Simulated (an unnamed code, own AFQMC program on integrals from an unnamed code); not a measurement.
# SbH3+ (doublet): AFQMC on the coupled-cluster ladder at scale of all distances = 1.000, def2-SVP, part 2 of 2

unnamed code, Gaussian basis, and an in-house AFQMC program on its integrals; all values are calculated; def2-SVP, frozen cores. Earlier steps stand in the parts before.

**10. Phaseless AFQMC, CISD trial on UHF**

It reads the integrals that the CCSD(T) run on this determinant wrote.

Run with:

```
$ afqmc ham --method phaseless --trial cisd --walkers 60 --populations 1 --least-time 40 --time-step 0.005 --steps-per-block 50 --equilibration-blocks 28 --max-blocks 300 --target-error 0.00032 --factor-cut 1e-05 --start spin_pure --seed 1306 --release-times 0.24,0.51,0.99,1.62,2.4 --release-step 0.03 --release-every 4 --taylor-order 6
```

Output:

```text
orbitals 32  electrons 4 3  factors 263 of 487
reference energy -240.66638112 Eh
CCSD correlation -0.11082173 Eh in 10 cycles, weight of the determinant in the CISD state 0.9285
energy of the start -240.777183 Eh
 block  time / (1/Eh)  mean weight  energy / Eh
     1     0.250  1.0001  -240.776548
     2     0.500  1.0007  -240.776844
     3     0.750  0.9999  -240.777133
     4     1.000  1.0000  -240.777600
     5     1.250  0.9994  -240.778420
     6     1.500  0.9984  -240.778597
     7     1.750  0.9996  -240.779183
     8     2.000  1.0008  -240.780166
     9     2.250  1.0001  -240.779466
    10     2.500  1.0017  -240.780193
    13     3.250  0.9986  -240.780994
    17     4.250  0.9986  -240.780001
    21     5.250  0.9985  -240.779076
    25     6.250  0.9998  -240.781228
    29     7.250  1.0000  -240.780083
    33     8.250  1.0002  -240.781650
    37     9.250  0.9992  -240.780356
    41    10.250  0.9993  -240.778612
    45    11.250  0.9997  -240.778879
    49    12.250  1.0021  -240.779751
    53    13.250  0.9998  -240.781321
    57    14.250  1.0008  -240.780104
    61    15.250  1.0000  -240.779146
    65    16.250  1.0006  -240.780221
    69    17.250  1.0001  -240.779013
    73    18.250  1.0001  -240.781036
    77    19.250  1.0001  -240.780461
    81    20.250  0.9998  -240.780452
    85    21.250  0.9993  -240.779965
    89    22.250  1.0006  -240.778619
    93    23.250  0.9989  -240.779370
    97    24.250  0.9998  -240.779266
   101    25.250  0.9997  -240.779005
   105    26.250  0.9996  -240.778802
   109    27.250  0.9989  -240.779352
   113    28.250  1.0002  -240.780619
   117    29.250  1.0002  -240.781535
   121    30.250  0.9994  -240.782331
   125    31.250  0.9996  -240.779363
   129    32.250  1.0000  -240.781042
   133    33.250  1.0007  -240.780277
   137    34.250  0.9987  -240.781526
   141    35.250  1.0008  -240.779995
   145    36.250  0.9998  -240.782228
   149    37.250  0.9992  -240.779475
   153    38.250  1.0004  -240.779315
   157    39.250  1.0001  -240.779933
   161    40.250  1.0007  -240.780645
   165    41.250  1.0022  -240.780198
   169    42.250  1.0005  -240.778841
   173    43.250  0.9991  -240.778798
   177    44.250  0.9999  -240.778939
   181    45.250  0.9986  -240.778998
   185    46.250  0.9998  -240.781266
blocks merged  error / Eh  count
     1  0.000081  160
     2  0.000100  80
     4  0.000123  40
     8  0.000143  20
    16  0.000146  10
released: time / (1/Eh)  energy / Eh  error  mean overlap
  0.24  -240.779937  0.000133  1.0060
  0.51  -240.780031  0.000122  0.9941
  0.99  -240.779980  0.000131  0.9915
  1.62  -240.780037  0.000149  0.9972
  2.40  -240.780095  0.000146  0.9809
energy -240.779892 +/- 0.000143 Eh
```

Energy -6551.9546 ± 0.0039 eV. Caveats: constraint bias not in the error.

**11. Phaseless AFQMC, single-determinant trial on UHF**

It reads the integrals that the CCSD(T) run on this determinant wrote.

Run with:

```
$ afqmc ham --method phaseless --trial hf --walkers 120 --populations 1 --least-time 40 --time-step 0.005 --steps-per-block 20 --equilibration-blocks 112 --max-blocks 600 --target-error 0.0009600000000000001 --factor-cut 1e-05 --start spin_pure --seed 4281 --taylor-order 6
```

Output:

```text
orbitals 32  electrons 4 3  factors 263 of 487
reference energy -240.66638112 Eh
CCSD correlation -0.11082173 Eh in 10 cycles, weight of the determinant in the CISD state 0.9285
energy of the start -240.666400 Eh
 block  time / (1/Eh)  mean weight  energy / Eh
     1     0.100  0.9991  -240.685093
     2     0.200  1.0001  -240.699113
     3     0.300  1.0017  -240.709569
     4     0.400  0.9999  -240.718457
     5     0.500  1.0005  -240.728160
     6     0.600  1.0006  -240.739047
     7     0.700  0.9987  -240.742325
     8     0.800  1.0004  -240.745923
     9     0.900  1.0004  -240.746524
    10     1.000  0.9977  -240.753763
    15     1.500  0.9997  -240.757911
    29     2.900  1.0011  -240.785670
    43     4.300  0.9999  -240.782379
    57     5.700  1.0004  -240.774051
    71     7.100  1.0001  -240.788422
    85     8.500  0.9999  -240.800460
    99     9.900  0.9990  -240.782312
   113    11.300  1.0005  -240.778493
   127    12.700  1.0011  -240.785049
   141    14.100  1.0006  -240.776546
   155    15.500  1.0001  -240.782667
   169    16.900  1.0008  -240.783809
   183    18.300  0.9986  -240.790525
   197    19.700  1.0000  -240.789728
   211    21.100  1.0007  -240.775823
   225    22.500  1.0000  -240.776560
   239    23.900  1.0006  -240.777718
   253    25.300  1.0011  -240.774187
   267    26.700  1.0005  -240.787926
   281    28.100  0.9989  -240.778802
   295    29.500  0.9994  -240.771389
   309    30.900  1.0004  -240.773872
   323    32.300  1.0001  -240.769895
   337    33.700  0.9995  -240.773652
   351    35.100  1.0014  -240.771452
   365    36.500  0.9999  -240.777170
   379    37.900  0.9996  -240.789903
   393    39.300  1.0005  -240.784398
   407    40.700  0.9990  -240.771600
   421    42.100  1.0012  -240.791727
   435    43.500  1.0006  -240.786126
   449    44.900  1.0004  -240.774871
   463    46.300  0.9995  -240.787242
   477    47.700  1.0010  -240.776610
   491    49.100  1.0002  -240.787609
   505    50.500  0.9999  -240.774390
   519    51.900  0.9993  -240.780030
   533    53.300  0.9994  -240.778383
   547    54.700  0.9997  -240.776494
   561    56.100  0.9999  -240.782327
   575    57.500  1.0005  -240.784731
blocks merged  error / Eh  count
     1  0.000347  470
     2  0.000468  235
     4  0.000626  117
     8  0.000807  58
    16  0.000959  29
    32  0.001128  14
energy -240.780204 +/- 0.000959 Eh
```

Energy -6551.9631 ± 0.0261 eV. Caveats: constraint bias not in the error.

**12. Free-projection AFQMC, CISD trial on UHF**

It reads the integrals that the CCSD(T) run on this determinant wrote.

Run with:

```
$ afqmc ham --method free --trial cisd --walkers 60 --time-step 0.03 --max-blocks 80 --target-error 0.00032 --factor-cut 1e-05 --seed 8091 --times 0,0.3,0.6,1.2,1.8,2.4,3.6,4.8,6 --taylor-order 8
```

Output:

```text
orbitals 32  electrons 4 3  factors 263 of 487
reference energy -240.66638112 Eh
CCSD correlation -0.11082173 Eh in 10 cycles, weight of the determinant in the CISD state 0.9285
repeat  energy at the last time / Eh  error
    10  -240.779831  0.000346
    20  -240.779766  0.000250
    30  -240.780188  0.000268
time / (1/Eh)  energy / Eh  error  mean overlap
  0.00  -240.777236  0.000052  1.0776
  0.30  -240.778467  0.000077  1.0877
  0.60  -240.779125  0.000085  1.0887
  1.20  -240.779587  0.000105  1.0978
  1.80  -240.780048  0.000122  1.1000
  2.40  -240.780212  0.000141  1.0833
  3.60  -240.780346  0.000167  1.0650
  4.80  -240.779979  0.000176  1.1066
  6.00  -240.780117  0.000260  1.0914
energy -240.780117 +/- 0.000260 Eh
```

Energy -6551.9608 ± 0.0071 eV. Caveats: remainder of the start not in the error.

**13. Free-projection AFQMC, first-order trial on UHF (settings varied)**

It reads the integrals that the CCSD(T) run on this determinant wrote.

Run with:

```
$ afqmc ham --method free --trial mp1 --walkers 50 --time-step 0.02 --max-blocks 120 --target-error 0.00064 --factor-cut 1e-05 --seed 1432 --times 0.0,0.2,0.4,0.8,1.2 --taylor-order 6
```

Output:

```text
orbitals 32  electrons 4 3  factors 263 of 487
reference energy -240.66638112 Eh
CCSD correlation -0.11082173 Eh in 10 cycles, weight of the determinant in the CISD state 0.9285
repeat  energy at the last time / Eh  error
    10  -240.779237  0.000756
    20  -240.779542  0.000569
    30  -240.779642  0.000534
time / (1/Eh)  energy / Eh  error  mean overlap
  0.00  -240.777465  0.000340  1.0552
  0.20  -240.778350  0.000358  1.0508
  0.40  -240.778552  0.000346  1.0526
  0.80  -240.779591  0.000332  1.0407
  1.20  -240.779534  0.000524  1.0442
energy -240.779534 +/- 0.000524 Eh
```

Energy -6551.9449 ± 0.0143 eV. Caveats: remainder of the start not in the error.

**14. Free-projection AFQMC, CISD trial on UHF (settings varied)**

It reads the integrals that the CCSD(T) run on this determinant wrote.

Run with:

```
$ afqmc ham --method free --trial cisd --walkers 20 --time-step 0.02 --max-blocks 60 --target-error 0.00064 --factor-cut 1e-05 --seed 4021 --times 0.0,0.4,0.8,1.6,2.4 --taylor-order 10
```

Output:

```text
orbitals 32  electrons 4 3  factors 263 of 487
reference energy -240.66638112 Eh
CCSD correlation -0.11082173 Eh in 10 cycles, weight of the determinant in the CISD state 0.9285
repeat  energy at the last time / Eh  error
    10  -240.779702  0.000385
    20  -240.780045  0.000269
    30  -240.780020  0.000260
time / (1/Eh)  energy / Eh  error  mean overlap
  0.00  -240.777279  0.000117  1.0783
  0.40  -240.778778  0.000118  1.0813
  0.80  -240.779653  0.000167  1.0618
  1.60  -240.780254  0.000233  1.0501
  2.40  -240.780020  0.000251  1.0626
energy -240.780020 +/- 0.000251 Eh
```

Energy -6551.9581 ± 0.0068 eV. Caveats: remainder of the start not in the error.

**15. All levels side by side**

On the UHF determinant, counted from CCSDT(Q) (a yardstick, not exact):

```csv
level,energy (eV),from CCSDT(Q) (kcal/mol),statistical error (kcal/mol)
HF,-6548.8659,+71.36,
MP2,-6551.2043,+17.43,
CCSD,-6551.8815,+1.82,
CCSD(T),-6551.9415,+0.44,
CCSDT(Q),-6551.9604,0.00,
"Phaseless AFQMC, CISD trial, step 0.005, 60 walkers",-6551.9546,+0.13,0.09
"Phaseless AFQMC, single-determinant trial, step 0.005, 120 walkers",-6551.9631,-0.06,0.60
"Free-projection AFQMC, CISD trial, step 0.03, 60 walkers",-6551.9608,-0.01,0.16
"Free-projection AFQMC, first-order trial, step 0.02, 50 walkers",-6551.9449,+0.36,0.33
"Free-projection AFQMC, CISD trial, step 0.02, 20 walkers",-6551.9581,+0.05,0.16
```

The functionals' totals stand on their own zeros and serve differences with other points: PBE -6575.965 eV; r2SCAN -6578.815 eV; PBE0 -6576.430 eV; B3LYP -6578.627 eV; wB97M-V -6574.885 eV; B2PLYP -6568.391 eV.

**16. Summary of results**

What follows sums up all 2 parts.

```
                                                      quantity                  value
                                  CCSD(T) on UHF from CCSDT(Q)         +0.44 kcal/mol
              Phaseless AFQMC, CISD trial on UHF from CCSDT(Q)  +0.13 ± 0.09 kcal/mol
Phaseless AFQMC, single-determinant trial on UHF from CCSDT(Q)  -0.06 ± 0.60 kcal/mol
        Free-projection AFQMC, CISD trial on UHF from CCSDT(Q)  -0.01 ± 0.16 kcal/mol
```

In words: On UHF the phaseless walk with the CISD trial lies +0.13 kcal/mol from CCSDT(Q), within three error bars. Free projection has no constraint; at the last time it gives -0.01 ± 0.16 kcal/mol, and from a start that isn't spin pure other spins can mix in. Error bars are statistical and leave out the constraint, the time step and what remains of the start. Sb carries a core potential, and spin-orbit coupling is left out.
